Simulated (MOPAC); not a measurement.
# C2H5BS (SMILES BC(C)=S): AM1

Aim: the electrostatic solvation energy at fixed shape (COSMO, dmso) of C2H5BS at AM1, from 2 runs. 

The results are computed with MOPAC 23.2.5.

4 further runs of the same task are left out: 4 set aside as unsound or not needed.

### 1 The structure to begin with

C2H5BS has 9 atoms, charge 0, and is taken as a singlet. As SMILES, `BC(C)=S`. The coordinates come from a GFN2-xTB relaxation.

Bond lengths: B1–C2 1.527 Å, C2–C3 1.464 Å, C2–S4 1.644 Å, B1–H5 1.174 Å, B1–H6 1.174 Å, C3–H7 1.091 Å, C3–H8 1.092 Å, C3–H9 1.090 Å. Some angles: B1–C2–C3 150.5°, B1–C2–S4 81.0°, C3–C2–S4 128.5°, C2–B1–H5 119.0°, C2–B1–H6 119.1°, C2–C3–H7 109.1°, C2–C3–H8 108.8°, C2–C3–H9 112.8°, H5–B1–H6 120.5°, H7–C3–H8 106.6°.

### 2 Energy and gradient at AM1

calc.mop

```
AM1 DISP GRADIENTS BONDS 1SCF AUX(PRECISION=6) THREADS=1
gradient of C2H5BS

B -0.397070 1 1.216640 1 -0.876870 1
C 0.053310 1 -0.083550 1 -0.215680 1
C 0.255550 1 -0.900260 1 0.982710 1
S 0.376550 1 -0.465770 1 -1.781490 1
H -1.536290 1 1.368320 1 -1.118700 1
H 0.346150 1 2.125080 1 -0.915700 1
H -0.688280 1 -0.979920 1 1.524940 1
H 0.953600 1 -0.385120 1 1.645650 1
H 0.636480 1 -1.895420 1 0.755140 1
```

Started as:

```bash
mopac calc.mop
```

calc.out:

```text
MOPAC v23.2.5
AM1 CALCULATION RESULTS
[...]
           Empirical Formula: C2 H5 B S  =     9 atoms
      MOLECULAR POINT GROUP   :   Cs
[...]
     SCF FIELD WAS ACHIEVED
[...]
                              SUM =         45.97289 KCAL/MOL = FINAL HEAT OF FORMATION
          TOTAL ENERGY            =       -586.95126 EV
          ELECTRONIC ENERGY       =      -1798.85773 EV
          CORE-CORE REPULSION     =       1211.90647 EV
          COSMO AREA              =        113.59 SQUARE ANGSTROMS
          COSMO VOLUME            =         99.80 CUBIC ANGSTROMS
          GRADIENT NORM           =         99.31361          =       33.10454 PER ATOM
          IONIZATION POTENTIAL    =          9.901961 EV
          HOMO LUMO ENERGIES (EV) =         -9.902 -1.315
          NO. OF FILLED LEVELS    =         11
          MOLECULAR WEIGHT        =         71.9315         POINT GROUP:  Cs
[...]
                             CARTESIAN COORDINATES
   1    B       -0.397070000     1.216640000    -0.876870000
   2    C        0.053310000    -0.083550000    -0.215680000
   3    C        0.255550000    -0.900260000     0.982710000
   4    S        0.376550000    -0.465770000    -1.781490000
   5    H       -1.536290000     1.368320000    -1.118700000
   6    H        0.346150000     2.125080000    -0.915700000
   7    H       -0.688280000    -0.979920000     1.524940000
   8    H        0.953600000    -0.385120000     1.645650000
   9    H        0.636480000    -1.895420000     0.755140000
           Empirical Formula: C2 H5 B S  =     9 atoms
      MOLECULAR POINT GROUP   :   Cs
[...]
              NET ATOMIC CHARGES AND DIPOLE CONTRIBUTIONS
  ATOM NO.   TYPE          CHARGE      No. of ELECS.   s-Pop       p-Pop
    1          B           0.086848        2.9132     1.20111     1.71204
    2          C          -0.162836        4.1628     1.32939     2.83344
    3          C          -0.194359        4.1944     1.20353     2.99083
    4          S          -0.038021        6.0380     1.91233     4.12569
    5          H          -0.017048        1.0170     1.01705
    6          H          -0.016966        1.0170     1.01697
    7          H           0.117501        0.8825     0.88250
    8          H           0.118720        0.8813     0.88128
    9          H           0.106162        0.8938     0.89384
 DIPOLE           X         Y         Z       TOTAL
 POINT-CHG.     0.063    -0.526     1.561     1.649
 HYBRID         0.080    -0.430     0.893     0.995
 SUM            0.143    -0.956     2.455     2.638
[...]
 * JOB ENDED NORMALLY *
[...]
```

Run time: 0.02 s. Hardware: 1 thread of Arm Neoverse V1, shared host.

### 3 The charge distribution at AM1 (COSMO dmso)

calc.mop

```
AM1 PRTINT 1SCF SINGLET EPS=46.8 VECTORS SUPER SCFCRT=1D-12 AUX(PRECISION=6) T=10M THREADS=1
C2H5BS

B     -0.397070     1.216640    -0.876870
C      0.053310    -0.083550    -0.215680
C      0.255550    -0.900260     0.982710
S      0.376550    -0.465770    -1.781490
H     -1.536290     1.368320    -1.118700
H      0.346150     2.125080    -0.915700
H     -0.688280    -0.979920     1.524940
H      0.953600    -0.385120     1.645650
H      0.636480    -1.895420     0.755140
```

Started as:

```bash
mopac calc.mop
```

calc.out:

```text
MOPAC v23.2.5
AM1 CALCULATION RESULTS
[...]
           Empirical Formula: C2 H5 B S  =     9 atoms
      MOLECULAR POINT GROUP   :   Cs
[...]
     SCF FIELD WAS ACHIEVED
[...]
          FINAL HEAT OF FORMATION =         43.14160 KCAL/MOL =     180.50447 KJ/MOL
          VAN DER WAALS AREA      =        113.59 SQUARE ANGSTROMS
          DIELECTRIC ENERGY       =         -0.16648 EV
          COSMO AREA              =        113.59 SQUARE ANGSTROMS
          COSMO VOLUME            =         99.80 CUBIC ANGSTROMS
          IONIZATION POTENTIAL    =         10.146321 EV
          HOMO LUMO ENERGIES (EV) =        -10.146 -1.314
          NO. OF FILLED LEVELS    =         11
          MOLECULAR WEIGHT        =         71.9315         POINT GROUP:  Cs
[...]
                             CARTESIAN COORDINATES
   1    B       -0.397070000     1.216640000    -0.876870000
   2    C        0.053310000    -0.083550000    -0.215680000
   3    C        0.255550000    -0.900260000     0.982710000
   4    S        0.376550000    -0.465770000    -1.781490000
   5    H       -1.536290000     1.368320000    -1.118700000
   6    H        0.346150000     2.125080000    -0.915700000
   7    H       -0.688280000    -0.979920000     1.524940000
   8    H        0.953600000    -0.385120000     1.645650000
   9    H        0.636480000    -1.895420000     0.755140000
[...]
              NET ATOMIC CHARGES AND DIPOLE CONTRIBUTIONS
  ATOM NO.   TYPE          CHARGE      No. of ELECS.   s-Pop       p-Pop
    1          B           0.091911        2.9081     1.19889     1.70920
    2          C          -0.088028        4.0880     1.32968     2.75835
    3          C          -0.212692        4.2127     1.20657     3.00612
    4          S          -0.146442        6.1464     1.90968     4.23676
    5          H          -0.023589        1.0236     1.02359
    6          H          -0.023423        1.0234     1.02342
    7          H           0.141333        0.8587     0.85867
    8          H           0.143224        0.8568     0.85678
    9          H           0.117707        0.8823     0.88229
 DIPOLE           X         Y         Z       TOTAL
 POINT-CHG.    -0.040    -0.576     2.777     2.837
 HYBRID         0.075    -0.390     0.789     0.883
 SUM            0.035    -0.967     3.566     3.695
[...]
 * JOB ENDED NORMALLY *
[...]
```

Wall time 0.04 s (1 thread of Arm Neoverse V1, shared host).

Atomic charges (e):

```csv
atom,program's own
B1,+0.092
C2,-0.088
C3,-0.213
S4,-0.146
H5,-0.024
H6,-0.023
H7,+0.141
H8,+0.143
H9,+0.118
```

### 4 Summary of results

Level: AM1.

| quantity | value |
| --- | --- |
| gas phase: total energy | -21.57006 Eh |
| gas phase: dipole moment | 2.64 D |
| gas phase: HOMO energy | -9.90 eV |
| gas phase: LUMO energy | -1.31 eV |
| gas phase: HOMO–LUMO gap | 8.59 eV |
| gas phase: heat of formation at this unrelaxed shape | 46.0 kcal/mol |
| gas phase: largest force on an atom | 2.668 eV/Å |
| COSMO, dmso: dipole moment | 3.69 D |
| COSMO, dmso: HOMO energy | -10.15 eV |
| COSMO, dmso: LUMO energy | -1.31 eV |
| COSMO, dmso: HOMO–LUMO gap | 8.83 eV |
| COSMO, dmso: heat of formation | 43.1 kcal/mol |
| energy change from gas to solvent at fixed shape | -0.123 eV |

The solvent model (COSMO, dmso) lowers the energy by 0.12 eV (−2.8 kcal/mol) at the same shape. It holds the electrostatic part alone, without cavity or dispersion terms. The largest force (gas phase) is 2.67 eV/Å: the shape isn't a stationary point for this species at this level.
